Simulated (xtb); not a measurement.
# C6H15FO3Ti (SMILES CC[O][Ti]([F])([O]CC)[O]CC) at GFN2-xTB

Wanted: a structure relaxation of C6H15FO3Ti. 

Program for the calculation: xtb 6.7.1.

8 further runs of the same task are left out: 8 set aside as unsound or not needed.

## Step 1: The molecule

C6H15FO3Ti: 26 atoms, total charge 0, spin state singlet. SMILES: `CC[O][Ti]([F])([O]CC)[O]CC`. Geometry: relaxed at PBE0-D4/def2-TZVP. This is one conformer, not always the lowest. The run starts from this shape.

Some bond lengths: C1–C2 1.513 Å, C2–O3 1.396 Å, O3–Ti4 1.775 Å, Ti4–F5 1.785 Å, Ti4–O6 1.775 Å, O6–C7 1.396 Å, C7–C8 1.513 Å, Ti4–O9 1.775 Å, O9–C10 1.396 Å, C10–C11 1.513 Å, C1–H12 1.092 Å, C1–H13 1.093 Å, C1–H14 1.093 Å, C2–H15 1.096 Å, C2–H16 1.097 Å, C7–H17 1.096 Å. Some angles: C1–C2–O3 112.3°, C2–O3–Ti4 151.2°, O3–Ti4–F5 110.3°, O3–Ti4–O6 108.6°, O3–Ti4–O9 108.6°, F5–Ti4–O6 110.3°, F5–Ti4–O9 110.3°, O6–Ti4–O9 108.6°, Ti4–O6–C7 151.2°, O6–C7–C8 112.3°.

## Step 2: A structure relaxation at GFN2-xTB

The input, coord:

```
$coord
     -1.110969988667      1.532189941847      4.686331816459  c
     -2.010857569214     -1.173897868618      4.481674477162  c
     -0.599421126731     -2.567003967692      2.742748497282  o
      1.762925501663     -2.780731992387      0.371331183489  ti
      3.551362306009     -5.614565288876      0.752488942826  f
      3.764334440255     -0.099399594155      0.609247702579  o
      4.498304067059      2.312268886092     -0.166484871580  c
      3.031120703900      3.209132904839     -2.450596838415  c
      0.269852890597     -2.740291853320     -2.631821573766  o
     -1.801097969381     -2.215514908511     -4.178562406773  c
     -4.076517196043     -1.343028356772     -2.683222124356  c
      0.870785798228      1.598897274046      5.257407051321  h
     -1.295218285819      2.504831978191      2.873706517718  h
     -2.232522443633      2.555287665719      6.086240929582  h
     -1.884434891477     -2.113469697781      6.323968476060  h
     -4.001495068895     -1.227188145332      3.902284447352  h
      6.526736089232      2.271261829188     -0.587515852146  h
      4.228451176463      3.620904227395      1.419751237431  h
      1.012893202799      3.322894417542     -2.026920241274  h
      3.286989621174      1.912591810734     -4.035132193913  h
      3.677784983747      5.084119165693     -3.025451525526  h
     -1.242872872166     -0.763071409124     -5.549936655413  h
     -2.261246280727     -3.926661914360     -5.252682736010  h
     -3.656431078538      0.401566801483     -1.660313373096  h
     -5.668989401265     -0.983791420480     -3.947826846956  h
     -4.639466608569     -2.777708430587     -1.310714040040  h
$end
```

Started as:

```bash
$ xtb coord -o vtight --chrg 0 | tee coord.out
```

The program printed:

```text
* xtb version 6.7.1
[...]
          :  # basis functions                  65          :
[...]
          :  # electrons                        68          :
[...]
          :  Hamiltonian                  GFN2-xTB          :
[...]
          :  net charge                          0          :
          :  unpaired electrons                  0          :
[...]
   *** convergence criteria satisfied after 11 iterations ***
[...]
   *** GEOMETRY OPTIMIZATION CONVERGED AFTER 140 ITERATIONS ***
[...]
   *** convergence criteria satisfied after 3 iterations ***
[...]
         ::                     SUMMARY                     ::
         :::::::::::::::::::::::::::::::::::::::::::::::::::::
         :: total energy             -39.302546847982 Eh    ::
         :: gradient norm              0.000050169644 Eh/a0 ::
         :: HOMO-LUMO gap              4.153827518507 eV    ::
         ::.................................................::
         :: SCC energy               -39.655005770836 Eh    ::
         :: -> isotropic ES            0.132237110792 Eh    ::
         :: -> anisotropic ES         -0.001484265572 Eh    ::
         :: -> anisotropic XC          0.007237593238 Eh    ::
         :: -> dispersion             -0.018388041345 Eh    ::
         :: repulsion energy           0.352458922855 Eh    ::
         :: add. restraining           0.000000000000 Eh    ::
         :: total charge              -0.000000000000 e     ::
         :::::::::::::::::::::::::::::::::::::::::::::::::::::
[...]
        34        2.0000           -0.3912737             -10.6471 (HOMO)
        35                         -0.2386233              -6.4933 (LUMO)
[...]
     #   Z          covCN         q      C6AA      α(0)
     1   6 c        3.805    -0.137    23.120     6.845
     2   6 c        3.902     0.102    18.850     6.172
     3   8 o        1.578    -0.494    22.810     6.445
     4  22 ti       3.592     1.078   101.821    24.553
     5   9 f        0.664    -0.456    14.268     4.459
     6   8 o        1.579    -0.484    22.589     6.413
     7   6 c        3.846     0.103    18.865     6.178
     8   6 c        3.766    -0.132    23.071     6.846
     9   8 o        1.579    -0.487    22.662     6.424
    10   6 c        3.878     0.102    18.854     6.174
    11   6 c        3.804    -0.136    23.101     6.842
    12   1 h        0.924     0.087     1.912     2.162
    13   1 h        0.924     0.098     1.804     2.101
    14   1 h        0.925     0.059     2.215     2.328
[...]
molecular dipole:
                 x           y           z       tot (Debye)
 q only:       -0.514       1.030       0.031
   full:       -0.377       0.879      -0.054       2.434
molecular quadrupole (traceless):
[...]
          | TOTAL ENERGY              -39.302546847982 Eh   |
          | GRADIENT NORM               0.000050169644 Eh/α |
          | HOMO-LUMO GAP               4.153827518507 eV   |
           -------------------------------------------------
[...]
```

Standard error:

```text
normal termination of xtb
```

It took 6.6 s on 1 thread of Intel Xeon at 2.50GHz (Skylake/Cascade Lake), shared host.

Step by step:

```
step  energy from the first frame kept (eV)
   0                                 0.0000
   6                                -0.2965
  12                                -0.3060
  18                                -0.3091
  24                                -0.3097
  30                                -0.3104
  36                                -0.3106
  42                                -0.3132
  48                                -0.3171
  54                                -0.3415
  60                                -0.4025
  66                                -0.4479
  72                                -0.4992
  78                                -0.5170
  84                                -0.5249
  90                                -0.5292
  96                                -0.5315
 102                                -0.5343
 108                                -0.5401
 114                                -0.5481
 120                                -0.5590
 126                                -0.5626
 132                                -0.5643
 138                                -0.5643
 139                                -0.5643
```

After the run. Some bond lengths: C1–C2 1.533 Å, C2–O3 1.392 Å, O3–Ti4 1.740 Å, Ti4–F5 1.745 Å, Ti4–O6 1.726 Å, O6–C7 1.387 Å, C7–C8 1.533 Å, Ti4–O9 1.726 Å, O9–C10 1.389 Å, C10–C11 1.533 Å, C1–H12 1.094 Å, C1–H13 1.097 Å, C1–H14 1.089 Å, C2–H15 1.105 Å, C2–H16 1.107 Å, C7–H17 1.105 Å. Some angles: C1–C2–O3 111.3°, C2–O3–Ti4 124.3°, O3–Ti4–F5 111.8°, O3–Ti4–O6 112.1°, O3–Ti4–O9 107.9°, F5–Ti4–O6 105.1°, F5–Ti4–O9 111.5°, O6–Ti4–O9 108.5°, Ti4–O6–C7 130.2°, O6–C7–C8 111.0°.

## Step 3: Outcome

Level: GFN2-xTB.

| quantity | value |
| --- | --- |
| total energy at the end | -39.30255 Eh |
| dipole moment | 2.43 D |
| HOMO energy | -10.65 eV |
| LUMO energy | -6.49 eV |
| HOMO–LUMO gap | 4.15 eV |
| dispersion energy | -48.28 kJ/mol |
| mean polarisability (D4 model) | 122.0 bohr³ |

What this shows: At the final geometry: Some bond lengths: C1–C2 1.533 Å, C2–O3 1.392 Å, O3–Ti4 1.740 Å, Ti4–F5 1.745 Å, Ti4–O6 1.726 Å, O6–C7 1.387 Å, C7–C8 1.533 Å, Ti4–O9 1.726 Å, O9–C10 1.389 Å, C10–C11 1.533 Å, C1–H12 1.094 Å, C1–H13 1.097 Å, C1–H14 1.089 Å, C2–H15 1.105 Å, C2–H16 1.107 Å, C7–H17 1.105 Å. Some angles: C1–C2–O3 111.3°, C2–O3–Ti4 124.3°, O3–Ti4–F5 111.8°, O3–Ti4–O6 112.1°, O3–Ti4–O9 107.9°, F5–Ti4–O6 105.1°, F5–Ti4–O9 111.5°, O6–Ti4–O9 108.5°, Ti4–O6–C7 130.2°, O6–C7–C8 111.0°. The optimisation took 140 steps and changed the energy by -0.564 eV. Mulliken charges run from -0.49 on O3 to +1.08 on Ti4.
